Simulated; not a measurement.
# FeBi2: one candidate structure

Aim: relax FeBi2 from this start, beta-cristobalite type (Fd-3m, No. 227), and see where it ends.

Program: an electronic-structure code. Level of theory: DFT PBE, scalar-relativistic, plane waves, PAW. These are calculated values, not measurements.

### 1 Starting point

The structure is cubic, space group Fd-3m (No. 227). Conventional cell: a = 9.207 Å, b = 9.207 Å, c = 9.207 Å, α = 90.00°, β = 90.00°, γ = 90.00°. Fe (site symmetry -43m) has 4 Bi at 1.99 Å as nearest neighbours. Around Bi (site symmetry -3m) lie 2 Fe at 1.99 Å.

Coordinates:

```cif
data_structure
_symmetry_space_group_name_H-M 'P 1'
_symmetry_Int_Tables_number 1
_cell_length_a 6.5103
_cell_length_b 6.5103
_cell_length_c 6.5103
_cell_angle_alpha 60.000
_cell_angle_beta 60.000
_cell_angle_gamma 60.000
_cell_volume 195.11
loop_
_atom_site_label
_atom_site_type_symbol
_atom_site_fract_x
_atom_site_fract_y
_atom_site_fract_z
_atom_site_occupancy
Fe1 Fe 0.50000 0.50000 0.50000 1
Fe2 Fe 0.75000 0.75000 0.75000 1
Bi1 Bi 0.62500 0.62500 0.62500 1
Bi2 Bi 0.12500 0.62500 0.62500 1
Bi3 Bi 0.62500 0.62500 0.12500 1
Bi4 Bi 0.62500 0.12500 0.62500 1
```

### 2 A first look at the start

input.yaml reads:

```yaml
crystal:
  lattice:
    - [0.0, 4.6034785858, 4.6034785858]
    - [4.6034785858, 0.0, 4.6034785858]
    - [4.6034785858, 4.6034785858, 0.0]
  atoms:
    - { symbol: Fe, position: [0.5, 0.5, 0.5], spin: 4.0 }
    - { symbol: Fe, position: [0.75, 0.75, 0.75], spin: 4.0 }
    - { symbol: Bi, position: [0.625, 0.625, 0.625] }
    - { symbol: Bi, position: [0.125, 0.625, 0.625] }
    - { symbol: Bi, position: [0.625, 0.625, 0.125] }
    - { symbol: Bi, position: [0.625, 0.125, 0.625] }
basis:
  ecutwfc: 420
kpoints:
  mp_grid: { grid: [4, 4, 4] }
hamiltonian:
  xc: pbe
scf:
  occupations: { method: gaussian, width: 0.1 }
  lower_state_search: "off"
output:
  forces: true
  stress: true
  eigenvalues: true
  populations: true
magnetization:
  spin_polarized: true
```

Command:

```
$ dft run input.yaml --threads 1 --pin off --max-ram 2560MiB --backend cpu --events-out ev --progress --plain --runs-dir out
```

The log of the run, shortened:

```text
[...]
SCF converged after 14 iterations
Magnetization: 0.0000 μB (46.0000 up, 46.0000 down)
Absolute magnetization: 0.0000 μB (∫|ρ↑−ρ↓|, with the PAW one-centre terms)
Spin contamination: 0.0000 ħ² per cell (⟨S²⟩ above its minimum at these occupations)
Per-site moments (μB) at R_I (Å): [(8.07192516219111e-7, 0.8222629389728449), (8.071925159736053e-7, 0.8222629389728451), (-2.9688102208678147e-8, 0.8222629389728449), (-2.968810228752371e-8, 0.8222629389728452), (-2.9688102240010604e-8, 0.8222629389728451), (-2.9688102317351207e-8, [...]
Free energy (F): -58524.977767 eV
[...]
E sigma→0 (E₀):  -58524.977761 eV
Entropy (-TS):   -0.000013 eV (-0.002 meV/atom)
[...]
  atom   4  Bi     0.00000000    -0.00000000    -0.00000000
  atom   5  Bi     0.00000000    -0.00000000    -0.00000000
  atom   6  Bi    -0.00000000     0.00000000    -0.00000000
[...]
--- Stress (GPa, compression-positive) ---
       63.192954      -0.000000      -0.000000
       -0.000000      63.192954      -0.000000
        0.000000      -0.000000      63.192954
  P = ⅓ Tr σ = 63.1930 GPa (631.930 kbar)
--- Band table (eV; the first three rows and the last of 16) ---
[...]
--- Löwdin populations: 6 sites ---
  site symbol       q [e]    m [muB]
     0     Fe     16.2258     0.0000
     1     Fe     16.2258     0.0000
     2     Bi     14.7243    -0.0000
     3     Bi     14.7243    -0.0000
     4     Bi     14.7243    -0.0000
     5     Bi     14.7243    -0.0000
  spilling = 0.007080 (of n_electrons = 92.000000)
```

Run time: 20 s. Hardware: 1 thread of Intel Xeon Platinum 8259CL at 2.50GHz (Skylake/Cascade Lake), shared host; peak memory 0.6 GiB.

By site:

```
atom  Löwdin electrons
 Fe1             16.23
 Fe2             16.23
 Bi3             14.72
 Bi4             14.72
 Bi5             14.72
 Bi6             14.72
```

The Löwdin counts miss 0.65 of the 92 electrons, which the atomic orbitals do not span, so they are no charges.

From the probe: pressure 63.2 GPa, largest force 0.00 eV/Å, gap on this mesh 0.51 eV. With stress or forces this large, a rough relaxation on a coarse mesh goes ahead of the careful one.

(Part 1 of 3 ends here.)
